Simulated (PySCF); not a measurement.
# BSi3H8Cl (SMILES [SiH3][SiH2][SiH2]BCl): levels of theory compared

Aim: a comparison of 4 runs (HF/3-21G, B3LYP/6-31G*, B3LYP/def2-SVP) of BSi3H8Cl. The job is set up through a Python script.

Program for the calculation: PySCF 2.14.0.

## Step 1: The system as given

BSi3H8Cl: 13 atoms, total charge 0, spin state singlet. As SMILES, `[SiH3][SiH2][SiH2]BCl`. Geometry: relaxed at GFN2-xTB. This is one conformer, not always the lowest.

Bond lengths: Si1–Si2 2.315 Å, Si2–Si3 2.341 Å, Si3–B4 1.956 Å, B4–Cl5 1.703 Å, Si1–H6 1.467 Å, Si1–H7 1.465 Å, Si1–H8 1.464 Å, Si2–H9 1.471 Å, Si2–H10 1.473 Å, Si3–H11 1.474 Å, Si3–H12 1.472 Å, B4–H13 1.178 Å. Some angles: Si1–Si2–Si3 115.5°, Si2–Si3–B4 111.3°, Si3–B4–Cl5 120.3°, Si1–Si2–H9 110.5°, Si1–Si2–H10 109.2°, Si3–Si2–H9 109.1°, Si3–Si2–H10 108.8°, Si2–Si1–H6 110.7°, Si2–Si1–H7 112.0°, Si2–Si1–H8 114.8°.

## Step 2: Energy and gradient at HF/3-21G (run 1)

job.py reads:

```python
from pyscf import gto, scf

mol = gto.Mole()
mol.atom = '''
Si      -1.135920      -1.380010       1.432170
Si       0.923000      -0.609490       0.706370
Si       0.913740       0.503120      -1.353300
B       -0.451890       1.903120      -1.397440
Cl      -0.147390       3.423370      -0.693150
H       -2.105670      -0.280760       1.500800
H       -1.705440      -2.372280       0.517080
H       -1.126440      -2.000270       2.758550
H        1.895360      -1.711510       0.653060
H        1.491490       0.286890       1.727430
H        0.714840      -0.516980      -2.398670
H        2.270920       1.004300      -1.622570
H       -1.536600       1.750480      -1.830340
'''
mol.basis = '3-21g'
mol.spin = 0
mol.verbose = 3
mol.max_memory = 1860
mol.build()

mf = scf.RHF(mol)
mf.conv_tol = 1e-10
mf.kernel()
if not mf.converged:
    mf = mf.newton().run(mf.mo_coeff, mf.mo_occ)

e_final = mf.e_tot
print('Final energy', e_final)
grad = mf.nuc_grad_method().kernel()
dip = mf.dip_moment()
pop, q = mf.mulliken_pop()
```

On the command line:

```bash
OMP_NUM_THREADS=1 python job.py
```

Log:

```text
converged SCF energy = -1348.6604648053
Final energy -1348.6604648053026
[... 8 lines left out ...]
Dipole moment(X, Y, Z, Debye): -0.25906, -1.05664, -0.56251
[... 91 lines left out ...]
charge of   12H =      0.03292
```

It took 6.3 s on 1 thread of Intel Xeon at 2.70GHz, shared host; peak memory 0.15 GiB.

## Step 3: Energy and forces at B3LYP/6-31G(d) (spherical functions) (run 2)

input.py reads:

```python
from pyscf import gto, dft

mol = gto.M(
    atom='''
Si  -1.135920  -1.380010   1.432170
Si   0.923000  -0.609490   0.706370
Si   0.913740   0.503120  -1.353300
B   -0.451890   1.903120  -1.397440
Cl  -0.147390   3.423370  -0.693150
H   -2.105670  -0.280760   1.500800
H   -1.705440  -2.372280   0.517080
H   -1.126440  -2.000270   2.758550
H    1.895360  -1.711510   0.653060
H    1.491490   0.286890   1.727430
H    0.714840  -0.516980  -2.398670
H    2.270920   1.004300  -1.622570
H   -1.536600   1.750480  -1.830340
''',
    basis='6-31g*',
    spin=0,
    charge=0,
    max_memory=1860,
    verbose=3,
)

mf = dft.RKS(mol)
mf.xc = 'b3lyp'
mf.conv_tol = 1e-10
mf.grids.level = 5
mf.kernel()
if not mf.converged:
    mf = mf.newton().run(mf.mo_coeff, mf.mo_occ)

etot = mf.e_tot
print('Final energy', etot)
grad = mf.nuc_grad_method().kernel()
mf.analyze()
```

On the command line:

```bash
OMP_NUM_THREADS=1 python input.py
```

Log:

```text
converged SCF energy = -1358.34545554694
[... 15 lines left out ...]
MO #6   energy= -7.23693369905974  occ= 2
[... 11 lines left out ...]
MO #18  energy= -3.63073530932381  occ= 2
[... 11 lines left out ...]
MO #30  energy= -0.365400995748453 occ= 2
[... 11 lines left out ...]
MO #42  energy= 0.0468332519233861 occ= 0
[... 11 lines left out ...]
MO #54  energy= 0.248780468651274  occ= 0
[... 11 lines left out ...]
MO #66  energy= 0.482871451276663  occ= 0
[... 11 lines left out ...]
MO #78  energy= 0.70521500308251   occ= 0
[... 11 lines left out ...]
MO #90  energy= 1.08099455136465   occ= 0
[... 11 lines left out ...]
MO #102 energy= 1.88590141562285   occ= 0
[... 14 lines left out ...]
Dipole moment(X, Y, Z, Debye): -0.10666, -0.22209, -0.23019
```

Run time: 90 s. Hardware: 1 thread of Intel Xeon at 2.70GHz, shared host; peak memory 1 GiB.

Run 3 isn't shown in full; the table further down has it.

## Step 4: Energy and forces at B3LYP/def2-SVP (run 4)

run.py reads:

```python
import pyscf.grad
from pyscf import gto, dft

mol = gto.Mole()
mol.atom = '''
Si  -1.135920  -1.380010   1.432170
Si   0.923000  -0.609490   0.706370
Si   0.913740   0.503120  -1.353300
B   -0.451890   1.903120  -1.397440
Cl  -0.147390   3.423370  -0.693150
H   -2.105670  -0.280760   1.500800
H   -1.705440  -2.372280   0.517080
H   -1.126440  -2.000270   2.758550
H    1.895360  -1.711510   0.653060
H    1.491490   0.286890   1.727430
H    0.714840  -0.516980  -2.398670
H    2.270920   1.004300  -1.622570
H   -1.536600   1.750480  -1.830340
'''
mol.basis = 'def2-svp'
mol.verbose = 3
mol.max_memory = 1860
mol.build()

ks = dft.RKS(mol, xc='b3lyp')
ks.conv_tol = 1e-10
ks.grids.level = 5
ks.kernel()
if not ks.converged:
    ks = ks.newton().run(ks.mo_coeff, ks.mo_occ)

e_final = ks.e_tot
print('E(%s) = %.9f' % ('B3LYP', e_final))
grad = ks.Gradients().kernel()
ks.analyze()
```

On the command line:

```bash
OMP_NUM_THREADS=1 python run.py
```

Log:

```text
converged SCF energy = -1357.98327631679
[... 15 lines left out ...]
MO #6   energy= -7.2433968041826   occ= 2
[... 14 lines left out ...]
MO #21  energy= -3.63179370892755  occ= 2
[... 14 lines left out ...]
MO #36  energy= -0.279164250328836 occ= 2
[... 14 lines left out ...]
MO #51  energy= 0.23015448018368   occ= 0
[... 14 lines left out ...]
MO #66  energy= 0.471724671703333  occ= 0
[... 14 lines left out ...]
MO #81  energy= 0.684378673206961  occ= 0
[... 14 lines left out ...]
MO #96  energy= 1.07531639632164   occ= 0
[... 14 lines left out ...]
MO #111 energy= 1.68849861131111   occ= 0
[... 14 lines left out ...]
MO #126 energy= 2.54611675500627   occ= 0
[... 14 lines left out ...]
Dipole moment(X, Y, Z, Debye): -0.08895,  0.16092, -0.11960
```

Wall time 83 s (1 thread of Intel Xeon at 2.70GHz, shared host); peak memory 1.3 GiB.

## Step 5: Overview of the runs

```csv
run,level,integration grid,Cartesian functions,energy (Eh),dipole moment (D),HOMO energy (eV),LUMO energy (eV),wall time
1,HF/3-21G,–,no,-1348.660465,1.22,-10.67,1.06,6.3 s
2,B3LYP/6-31G* (spherical functions),5,no,-1358.345456,0.34,-7.59,-2.34,90 s
3,B3LYP/6-31G* (Cartesian functions),5,yes,-1358.354610,0.34,-7.59,-2.34,92 s
4,B3LYP/def2-SVP,5,no,-1357.983276,0.22,-7.60,-2.38,83 s
```

## Step 6: Results

| quantity | value |
| --- | --- |
| run 4: total energy | -1357.98328 Eh |
| run 4: dipole moment | 0.22 D |
| run 4: HOMO energy | -7.60 eV |
| run 4: LUMO energy | -2.38 eV |
| run 4: HOMO–LUMO gap | 5.22 eV |
| run 4: largest force on an atom | 1.477 eV/Å |

**Reading.** The dipole moment runs from 0.22 D (B3LYP/def2-SVP) to 1.22 D (HF/3-21G). The two ends differ in method and basis. The HOMO–LUMO gap runs from 5.22 eV (B3LYP/def2-SVP) to 11.74 eV (HF/3-21G). All runs together took 4.5 min, the longest 92 s.
